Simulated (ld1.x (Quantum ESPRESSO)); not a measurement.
**Pseudopotential generation for In: RRKJ, LDA (PW92)**

Task: generate the file, and judge it by its errors in other configurations, its logarithmic derivatives, its ghosts and its cutoff.

Method: ld1.x (Quantum ESPRESSO) 7.5, LDA (PW92), scalar-relativistic.

### 1 The atom and the settings

Typed settings, in words:

* element: indium (In, Z = 49)
* type: norm-conserving RRKJ (Kleinman–Bylander form)
* frozen core: [Kr]
* valence charge: 13
* reference configuration: 4d10 5s2 5p0.5 (charge +0.5)
* partial waves: 5p (bound): rc 2.85 bohr; 4d (bound): rc 1.08 bohr; 4f channel at -0.2 Ry: rc 2.35 bohr; 5s (bound): rc 2.00 bohr
* local potential: the s channel
* core correction: not asked for

The nodes and maxima of the atom's own shells, from an earlier all-electron run, set the scale for the radii.

All-electron outer shells of the reference configuration (LDA (PW92), scalar-relativistic, ld1.x):

| shell | level (eV) | outermost node (bohr) | outermost maximum (bohr) |
| --- | --- | --- | --- |
| 4s | -123.01 | 0.41 | 0.77 |
| 4p | -81.59 | 0.42 | 0.82 |
| 4d | -22.25 | 0.40 | 0.94 |
| 5s | -11.72 | 1.02 | 2.13 |
| 5p | -5.54 | 1.14 | 2.71 |

### 2 Generation

In.in

```
 &input
   title='In', zed=49., rel=1, dft='PW', iswitch=3,
   config='[Kr] 4d10 4f-2 5s2 5p0.5',
   nld=4, rlderiv=3.10, eminld=-4.0, emaxld=5.0, deld=0.02
 /
 &inputp
   pseudotype=2, tm=.false., lloc=0,
   nlcc=.false.,
   file_pseudopw='In.UPF', file_wfcaegen='ae.wfc', file_wfcncgen='nc.wfc', file_beta='beta', file_chi='chi'
 /
4
5P  2  1   0.50   0.00  2.85  2.85  0.0
4D  3  2  10.00   0.00  1.08  1.08  0.0
4F  4  3  -2.00  -0.20  2.35  2.35  0.0
5S  1  0   2.00   0.00  2.00  2.00  0.0
 &test
   configts(1)='4d10 5s2 5p0.5'
 /
```

Command:

```bash
ld1.x < In.in > In.out
```

What the program wrote to In.out (without the banner and most projector matrices):

```text
     Program LD1 v.7.5
     --------------------------- All-electron run ----------------------------

     In
     scalar relativistic calculation

     atomic number is 49.00
     dft =PW   lsd =0 sic =0 latt =0  beta=0.20 tr2=1.0E-14
     Exchange-correlation= PW
                           (   1   4   0   0   0   0   0)
     mesh =1241 r(mesh) = 100.30140 a.u. xmin = -7.00 dx = 0.01250
     1 Ry =  13.60569312 eV, c = 137.03599908

     n l     nl                  e(Ry)          e(Ha)          e(eV)
     1 0     1S 1( 2.00)     -2037.7274     -1018.8637    -27724.6937
     2 0     2S 1( 2.00)      -305.3943      -152.6972     -4155.1012
     2 1     2P 1( 6.00)      -274.3058      -137.1529     -3732.1211
     3 0     3S 1( 2.00)       -58.1224       -29.0612      -790.7959
     3 1     3P 1( 6.00)       -47.9410       -23.9705      -652.2710
     4 0     4S 1( 2.00)        -9.0409        -4.5205      -123.0083
     4 1     4P 1( 6.00)        -5.9971        -2.9985       -81.5946
     3 2     3D 1(10.00)       -32.0853       -16.0427      -436.5428
     4 2     4D 1(10.00)        -1.6355        -0.8178       -22.2523
     5 0     5S 1( 2.00)        -0.8614        -0.4307       -11.7203
     5 1     5P 1( 0.50)        -0.4070        -0.2035        -5.5378

     final scf error:  2.5E-15 reached in  26 iterations

     Etot =  -11752.743494 Ry,   -5876.371747 Ha, -159904.221327 eV

     Ekin =   12246.871647 Ry,    6123.435823 Ha,  166627.177341 eV
     Encl =  -28415.390503 Ry,  -14207.695251 Ha, -386611.083149 eV
     Eh   =    4724.121079 Ry,    2362.060540 Ha,   64274.941681 eV
     Exc  =    -308.345717 Ry,    -154.172858 Ha,   -4195.257201 eV

     normalization and overlap integrals

     s(1S/1S) =  1.000000  <r> =   0.0297  <r2> =    0.0012  r(max) =   0.0192
     s(2S/2S) =  1.000000  <r> =   0.1286  <r2> =    0.0195  r(max) =   0.1090
     s(2P/2P) =  1.000000  <r> =   0.1122  <r2> =    0.0154  r(max) =   0.0870
     s(3S/3S) =  1.000000  <r> =   0.3492  <r2> =    0.1395  r(max) =   0.3153
     s(3P/3P) =  1.000000  <r> =   0.3476  <r2> =    0.1403  r(max) =   0.3075
     s(4S/4S) =  1.000000  <r> =   0.8476  <r2> =    0.8141  r(max) =   0.7658
     s(4P/4P) =  1.000000  <r> =   0.9216  <r2> =    0.9730  r(max) =   0.8152
     s(3D/3D) =  1.000000  <r> =   0.3246  <r2> =    0.1252  r(max) =   0.2581
     s(4D/4D) =  1.000000  <r> =   1.1833  <r2> =    1.6836  r(max) =   0.9354
     s(5S/5S) =  1.000000  <r> =   2.5310  <r2> =    7.3153  r(max) =   2.1344
     s(5P/5P) =  1.000000  <r> =   3.3610  <r2> =   13.0929  r(max) =   2.7066

     ------------------------ End of All-electron run ------------------------

     --------------------- Generating NC pseudopotential ---------------------

      Generating local pot.: lloc=0, matching radius rcloc =   2.0000

      Wfc   5P  rcut= 2.881  Estimated cut-off energy=       21.01 Ry
      This function has    0 nodes for 0 < r <    2.881

      Wfc   4D  rcut= 1.087  Estimated cut-off energy=      196.17 Ry
      This function has    0 nodes for 0 < r <    1.087

      Wfc   4F  rcut= 2.359  Estimated cut-off energy=       50.31 Ry
      This function has    0 nodes for 0 < r <    2.359

     ------------------- End of pseudopotential generation -------------------

     [... the all-electron block is printed once more ...]


     Computing logarithmic derivative in   3.08623
     Computing logarithmic derivative in   3.08623
     Computing the partial wave expansion
       no projector for channel:   0
     R is outside the sphere for l=    1 j= 0.00
     R is outside the sphere for l=    2 j= 0.00
     R is outside the sphere for l=    3 j= 0.00

     ---------------------- Testing the pseudopotential ----------------------

     In
     scalar relativistic calculation

     atomic number is 49.00   valence charge is 13.00
     dft =PW   lsd =0 sic =0 latt =0  beta=0.20 tr2=1.0E-14
     mesh =1241 r(mesh) = 100.30140 xmin = -7.00 dx = 0.01250

     n l     nl             e AE (Ry)        e PS (Ry)    De AE-PS (Ry)
     3 2     4D   1(10.00)       -1.63551       -1.63551        0.00000
     1 0     5S   1( 2.00)       -0.86142       -0.86142        0.00000
     2 1     5P   1( 0.50)       -0.40702       -0.40702        0.00000

     eps = 6.6E-15  iter = 10

     Etot =  -11752.743494 Ry,   -5876.371747 Ha, -159904.221327 eV
     Etotps =  -112.820725 Ry,     -56.410362 Ha,   -1535.004162 eV

     Ekin =      89.449389 Ry,      44.724695 Ha,    1217.020941 eV
     Encl =    -174.743001 Ry,     -87.371501 Ha,   -2377.499653 eV
     Ehrt =      98.973683 Ry,      49.486842 Ha,    1346.605559 eV
     Ecxc =     -14.226309 Ry,      -7.113154 Ha,    -193.558788 eV
     Epseu=    -112.274487 Ry,     -56.137244 Ha,   -1527.572221 eV

     ---------------------- End of pseudopotential test ----------------------
```

It took 1.9 s on 1 thread of Neoverse-V1, shared host. This counts the later configuration tests of the new file too.

All-electron and pseudo partial waves u(r) = r·R(r), from the program's wave files:

```tsv
r (bohr)	4d AE	4d PS	5p AE	5p PS
0.143	-0.4260	0.0186	0.0251	0.0009
0.285	-0.4010	0.1319	0.1440	0.0041
0.428	0.1015	0.3688	-0.0308	0.0112
0.570	0.5721	0.6588	-0.1947	0.0239
0.713	0.8596	0.8900	-0.2472	0.0447
0.855	0.9760	0.9898	-0.2057	0.0747
0.998	0.9809	0.9824	-0.1113	0.1151
1.140	0.9240	0.9240	0.0022	0.1647
1.283	0.8381	0.8381	0.1170	0.2224
1.425	0.7435	0.7435	0.2217	0.2842
1.568	0.6493	0.6493	0.3133	0.3475
1.710	0.5622	0.5622	0.3894	0.4074
1.853	0.4830	0.4830	0.4516	0.4616
1.995	0.4134	0.4134	0.5001	0.5067
2.138	0.3523	0.3523	0.5370	0.5421
2.280	0.2999	0.2999	0.5633	0.5672
2.423	0.2544	0.2544	0.5808	0.5833
2.565	0.2158	0.2158	0.5905	0.5916
2.708	0.1826	0.1826	0.5938	0.5941
2.850	0.1546	0.1546	0.5916	0.5916
2.992	0.1307	0.1307	0.5850	0.5850
3.135	0.1103	0.1103	0.5746	0.5746
3.278	0.0931	0.0931	0.5612	0.5612
3.420	0.0786	0.0786	0.5455	0.5455
3.563	0.0662	0.0662	0.5278	0.5278
3.705	0.0558	0.0558	0.5089	0.5089
```

### 3 Configuration tests

In.test.in

```
 &input
   title='In', zed=49., rel=1, dft='PW', iswitch=2,
   config='[Kr] 4d10 4f-2 5s2 5p0.5'
 /
 &test
   file_pseudo='In.UPF', nconf=10,
   configts(1)='4d10 5s2 5p0.5',
   configts(2)='4d10 5s2 5p1',
   configts(3)='4d10 5s2 5p0',
   configts(4)='4d10 5s1 5p0',
   configts(5)='4d9 5s0 5p0',
   configts(6)='4d10 5s0 5p0',
   configts(7)='4d10 5s1 5p1',
   configts(8)='4d10 5s1 5p2',
   configts(9)='4d10 5s2 5p0.5', lsdts(9)=1,
   configts(10)='4d10 5s2 5p1', lsdts(10)=1
 /
```

Command:

```bash
ld1.x < In.test.in > In.test.out
```

In.test.out, the pseudopotential blocks:

```text
     ---------------------- Testing the pseudopotential ----------------------

     In
     scalar relativistic calculation

     atomic number is 49.00   valence charge is 13.00
     dft =PW   lsd =0 sic =0 latt =0  beta=0.20 tr2=1.0E-14
     mesh =1241 r(mesh) = 100.30140 xmin = -7.00 dx = 0.01250

     n l     nl             e AE (Ry)        e PS (Ry)    De AE-PS (Ry)
     3 2     4D   1(10.00)       -1.63551       -1.63551        0.00000
     1 0     5S   1( 2.00)       -0.86142       -0.86142        0.00000
     2 1     5P   1( 0.50)       -0.40702       -0.40702        0.00000

     eps = 3.9E-15  iter = 15

     Etot =  -11752.743494 Ry,   -5876.371747 Ha, -159904.221327 eV
     Etotps =  -112.820724 Ry,     -56.410362 Ha,   -1535.004151 eV

     Ekin =      89.449391 Ry,      44.724695 Ha,    1217.020962 eV
     Encl =    -174.743001 Ry,     -87.371501 Ha,   -2377.499654 eV
     Ehrt =      98.973683 Ry,      49.486842 Ha,    1346.605564 eV
     Ecxc =     -14.226309 Ry,      -7.113154 Ha,    -193.558789 eV
     Epseu=    -112.274488 Ry,     -56.137244 Ha,   -1527.572235 eV

     ---------------------- End of pseudopotential test ----------------------

     ---------------------- Testing the pseudopotential ----------------------

     In
     [...]
     n l     nl             e AE (Ry)        e PS (Ry)    De AE-PS (Ry)
     3 2     4D   1(10.00)       -1.37571       -1.37737        0.00166
     1 0     5S   1( 2.00)       -0.62342       -0.62354        0.00012
     2 1     5P   1( 1.00)       -0.19830       -0.19832        0.00002

     eps = 9.4E-15  iter = 18

     Etot =  -11752.893633 Ry,   -5876.446817 Ha, -159906.264080 eV
     Etotps =  -112.970900 Ry,     -56.485450 Ha,   -1537.047399 eV
     dEtot_ae =      -0.150140 Ry
     dEtot_ps =      -0.150176 Ry,   Delta E=       0.000036 Ry

     [...]
     ---------------------- End of pseudopotential test ----------------------

     ---------------------- Testing the pseudopotential ----------------------

     In
     [...]
     n l     nl             e AE (Ry)        e PS (Ry)    De AE-PS (Ry)
     3 2     4D   1(10.00)       -1.92985       -1.92733       -0.00252
     1 0     5S   1( 2.00)       -1.12470       -1.12451       -0.00019
     2 1     5P   1( 0.00)       -0.63883       -0.63879       -0.00005

     eps = 9.2E-16  iter = 14

     Etot =  -11752.482873 Ry,   -5876.241436 Ha, -159900.675402 eV
     Etotps =  -112.560050 Ry,     -56.280025 Ha,   -1531.457500 eV
     dEtot_ae =       0.260621 Ry
     dEtot_ps =       0.260674 Ry,   Delta E=      -0.000053 Ry

     [...]
     ---------------------- End of pseudopotential test ----------------------

     ---------------------- Testing the pseudopotential ----------------------

     In
     [...]
     n l     nl             e AE (Ry)        e PS (Ry)    De AE-PS (Ry)
     3 2     4D   1(10.00)       -2.70187       -2.69565       -0.00622  !
     1 0     5S   1( 1.00)       -1.77296       -1.77235       -0.00062
     2 1     5P   1( 0.00)       -1.21433       -1.21358       -0.00075

     eps = 1.6E-15  iter = 12

     Etot =  -11751.038221 Ry,   -5875.519110 Ha, -159881.019906 eV
     Etotps =  -111.115536 Ry,     -55.557768 Ha,   -1511.803890 eV
     dEtot_ae =       1.705273 Ry
     dEtot_ps =       1.705188 Ry,   Delta E=       0.000085 Ry

     [...]
     ---------------------- End of pseudopotential test ----------------------

     ---------------------- Testing the pseudopotential ----------------------

     In
     [...]
     n l     nl             e AE (Ry)        e PS (Ry)    De AE-PS (Ry)
     3 2     4D   1( 9.00)       -4.80155       -4.82720        0.02565  !
     1 0     5S   1( 0.00)       -3.35000       -3.34846       -0.00154
     2 1     5P   1( 0.00)       -2.62536       -2.61175       -0.01360  !

     eps = 1.9E-15  iter =  7

     Etot =  -11744.764838 Ry,   -5872.382419 Ha, -159795.666182 eV
     Etotps =  -104.834613 Ry,     -52.417306 Ha,   -1426.347572 eV
     dEtot_ae =       7.978656 Ry
     dEtot_ps =       7.986111 Ry,   Delta E=      -0.007455 Ry

     [...]
     ---------------------- End of pseudopotential test ----------------------

     ---------------------- Testing the pseudopotential ----------------------

     In
     [...]
     n l     nl             e AE (Ry)        e PS (Ry)    De AE-PS (Ry)
     3 2     4D   1(10.00)       -3.53761       -3.52787       -0.00974  !
     1 0     5S   1( 0.00)       -2.45397       -2.45296       -0.00102
     2 1     5P   1( 0.00)       -1.82176       -1.81985       -0.00191

     eps = 5.4E-15  iter =  9

     Etot =  -11748.926184 Ry,   -5874.463092 Ha, -159852.284180 eV
     Etotps =  -109.003977 Ry,     -54.501989 Ha,   -1483.074663 eV
     dEtot_ae =       3.817310 Ry
     dEtot_ps =       3.816747 Ry,   Delta E=       0.000563 Ry

     [...]
     ---------------------- End of pseudopotential test ----------------------

     ---------------------- Testing the pseudopotential ----------------------

     In
     [...]
     n l     nl             e AE (Ry)        e PS (Ry)    De AE-PS (Ry)
     3 2     4D   1(10.00)       -2.04354       -2.04392        0.00038
     1 0     5S   1( 1.00)       -1.19752       -1.19758        0.00005
     2 1     5P   1( 1.00)       -0.69849       -0.69819       -0.00030

     eps = 4.7E-15  iter = 14

     Etot =  -11751.990717 Ry,   -5875.995358 Ha, -159893.979278 eV
     Etotps =  -112.067762 Ry,     -56.033881 Ha,   -1524.759584 eV
     dEtot_ae =       0.752777 Ry
     dEtot_ps =       0.752962 Ry,   Delta E=      -0.000185 Ry

     [...]
     ---------------------- End of pseudopotential test ----------------------

     ---------------------- Testing the pseudopotential ----------------------

     In
     [...]
     n l     nl             e AE (Ry)        e PS (Ry)    De AE-PS (Ry)
     3 2     4D   1(10.00)       -1.49341       -1.49737        0.00395
     1 0     5S   1( 1.00)       -0.69670       -0.69708        0.00038
     2 1     5P   1( 2.00)       -0.24920       -0.24910       -0.00010

     eps = 2.9E-15  iter = 21

     Etot =  -11752.457134 Ry,   -5876.228567 Ha, -159900.325204 eV
     Etotps =  -112.534085 Ry,     -56.267042 Ha,   -1531.104221 eV
     dEtot_ae =       0.286360 Ry
     dEtot_ps =       0.286640 Ry,   Delta E=      -0.000280 Ry

     [...]
     ---------------------- End of pseudopotential test ----------------------

     ---------------------- Testing the pseudopotential ----------------------

     In
     [...]
     n l     nl             e AE (Ry)        e PS (Ry)    De AE-PS (Ry)
     3 2     4D   1( 5.00)       -1.63645       -1.63637       -0.00008
     1 0     5S   1( 1.00)       -0.87064       -0.87090        0.00026
     2 1     5P   1( 0.50)       -0.41719       -0.41736        0.00017
     3 2     4D   2( 5.00)       -1.63313       -1.63311       -0.00002
     1 0     5S   2( 1.00)       -0.85036       -0.85001       -0.00034
     2 1     5P   2( 0.00)       -0.39465       -0.39442       -0.00023

     eps = 7.5E-16  iter = 14

     Etot =  -11752.746295 Ry,   -5876.373147 Ha, -159904.259441 eV
     Etotps =  -112.823576 Ry,     -56.411788 Ha,   -1535.042951 eV
     dEtot_ae =      -0.002801 Ry
     dEtot_ps =      -0.002852 Ry,   Delta E=       0.000050 Ry

     [...]
     ---------------------- End of pseudopotential test ----------------------

     ---------------------- Testing the pseudopotential ----------------------

     In
     [...]
     n l     nl             e AE (Ry)        e PS (Ry)    De AE-PS (Ry)
     3 2     4D   1( 5.00)       -1.37499       -1.37642        0.00144
     1 0     5S   1( 1.00)       -0.63695       -0.63741        0.00046
     2 1     5P   1( 1.00)       -0.21317       -0.21336        0.00019
     3 2     4D   2( 5.00)       -1.36946       -1.37103        0.00157
     1 0     5S   2( 1.00)       -0.60236       -0.60185       -0.00052
     2 1     5P   2( 0.00)       -0.17571       -0.17535       -0.00036

     eps = 2.6E-16  iter = 14

     Etot =  -11752.902911 Ry,   -5876.451456 Ha, -159906.390312 eV
     Etotps =  -112.980319 Ry,     -56.490160 Ha,   -1537.175555 eV
     dEtot_ae =      -0.159417 Ry
     dEtot_ps =      -0.159595 Ry,   Delta E=       0.000178 Ry

     [...]
     ---------------------- End of pseudopotential test ----------------------
```

Energies count from the reference configuration 4d10 5s2 5p0.5; the error is all-electron less pseudo. Spin-polarised rows fill open shells by Hund's rule and count from the unpolarised reference.

```tsv
valence configuration	charge	ΔE all-electron (eV)	error AE − PS (meV)
4d10 5s2 5p1	0	-2.043	+0.5
4d10 5s2 5p0	+1	3.546	-0.7
4d10 5s1 5p0	+2	23.201	+1.2
4d9 5s0 5p0	+4	108.555	-101
4d10 5s0 5p0	+3	51.937	+7.7
4d10 5s1 5p1	+1	10.242	-2.5
4d10 5s1 5p2	0	3.896	-3.8
4d10 5s2 5p0.5 (spin-polarised)	+0.5	-0.038	+0.7
4d10 5s2 5p1 (spin-polarised)	0	-2.169	+2.4
```

### 4 Does it scatter like the atom?

Taken from the files of the generation run. The phase is arctan(r·u′/u) with u = r·R, unwrapped, with energies in Ry. A pole is an energy at which the radial function vanishes at the test radius. The pseudo phase is shifted by a multiple of π to meet the all-electron one at the reference energy. Levels narrower than the energy grid can be missing from the poles. The last column is the largest difference on the grid between −1 and +1 Ry.

| channel | radius (bohr) | reference (Ry) | poles AE | poles PS | window around the reference with phases within 0.05 rad (Ry) | largest difference near zero (rad) |
| --- | --- | --- | --- | --- | --- | --- |
| s | 3.09 | -0.86 | -0.14 | -0.14, 4.67 | below 1.5 | 0.010 |
| p | 3.09 | -0.41 | 0.83 | 0.81 | below 2.5 | 0.003 |
| d | 3.09 | -1.64 | -1.60, 2.60 | -1.60, 3.10 | below 0.1 | 0.321 |
| f | 3.09 | -0.20 | 2.24 | 2.40 | below 2.4 | 0.007 |

Phases (rad) along the scan:

```tsv
E (Ry)	d AE	d PS	f AE	f PS
-4.00	1.403	1.404	1.419	1.419
-3.52	1.391	1.391	1.410	1.410
-3.04	1.375	1.376	1.400	1.400
-2.56	1.353	1.354	1.387	1.387
-2.08	1.311	1.312	1.372	1.372
-1.60	-1.572	-1.572	1.352	1.352
-1.12	-1.832	-1.829	1.324	1.324
-0.64	-1.915	-1.908	1.284	1.284
-0.16	-2.058	-2.036	1.217	1.217
0.32	-2.448	-2.345	1.083	1.083
0.80	-3.646	-3.325	0.667	0.674
1.28	-4.349	-4.211	-0.749	-0.704
1.76	-4.561	-4.487	-1.373	-1.340
2.24	-4.662	-4.605	-1.572	-1.531
2.72	-4.727	-4.673	-1.721	-1.642
3.20	-4.782	-4.722	-2.009	-1.752
3.68	-4.839	-4.762	-3.672	-1.942
4.16	-4.919	-4.802	-4.443	-2.633
4.64	-5.070	-4.848	-4.599	-4.076
```

### 5 Plane-wave convergence, by spherical Bessel functions

This step uses the generator's waves and projectors in a separate script. Basis: spherical Bessel functions vanishing at 20 bohr, q² up to the cutoff; potential fixed at the reference.

All-electron valence levels (Ry): 5p -0.4070, 4d -1.6355, 5s -0.8614. The lowest levels of each channel (Ry) by cutoff; the last column sums, over occupied levels, occupation times the distance from the level at 400 Ry. A positive value at high cutoff is not a bound level.

```tsv
cutoff (Ry)	p #1	d #1	f #1	s #1	Σ f·Δε (mRy)
8	-0.3970	-0.0981	0.0297	-0.8515	15400.5
18	-0.4070	-0.1954	0.0297	-0.8583	14408.4
30	-0.4070	-0.8419	0.0297	-0.8611	7937.5
50	-0.4070	-1.5608	0.0297	-0.8614	748.2
80	-0.4070	-1.6320	0.0297	-0.8614	36.7
120	-0.4070	-1.6340	0.0297	-0.8614	16.8
140	-0.4070	-1.6352	0.0297	-0.8614	4.6
180	-0.4070	-1.6355	0.0297	-0.8614	1.4
230	-0.4070	-1.6356	0.0297	-0.8614	0.4
300	-0.4070	-1.6356	0.0297	-0.8614	0.2
400	-0.4070	-1.6356	0.0297	-0.8614	0.0
```

The sum stays within 10 mRy from 140 Ry and within 1 mRy from 230 Ry. The sum leaves out empty levels, which can need more. Ghost test: no level below the all-electron spectrum of its channel (p, d, f, s tested).

### 6 Summary of results

```
                                                quantity                      value
               cutoffs for 10 and 1 mRy, occupied levels          140 Ry and 230 Ry
                                            bound ghosts                 none found
         largest test error (AE − PS), unpolarised tests  -101 meV, for 4d9 5s0 5p0
largest phase difference near zero energy, channels read                  0.321 rad
```

By total energies transferability is fair for so large an energy: the largest error is 101 meV on 108.6 eV, for 4d9 5s0 5p0. That test lies far up in energy; among those under 40 eV, nearer to bonding, the largest error is 3.8 meV. By its cutoff, 140 Ry for the looser tolerance, it is very hard. The slowest occupied level is 4d: taken alone it needs 140 Ry to come within 1 mRy, against 25 Ry for 5s. No bound ghost shows below the valence levels. Of the channels read, d scatters worst near zero energy, by up to 0.32 rad.
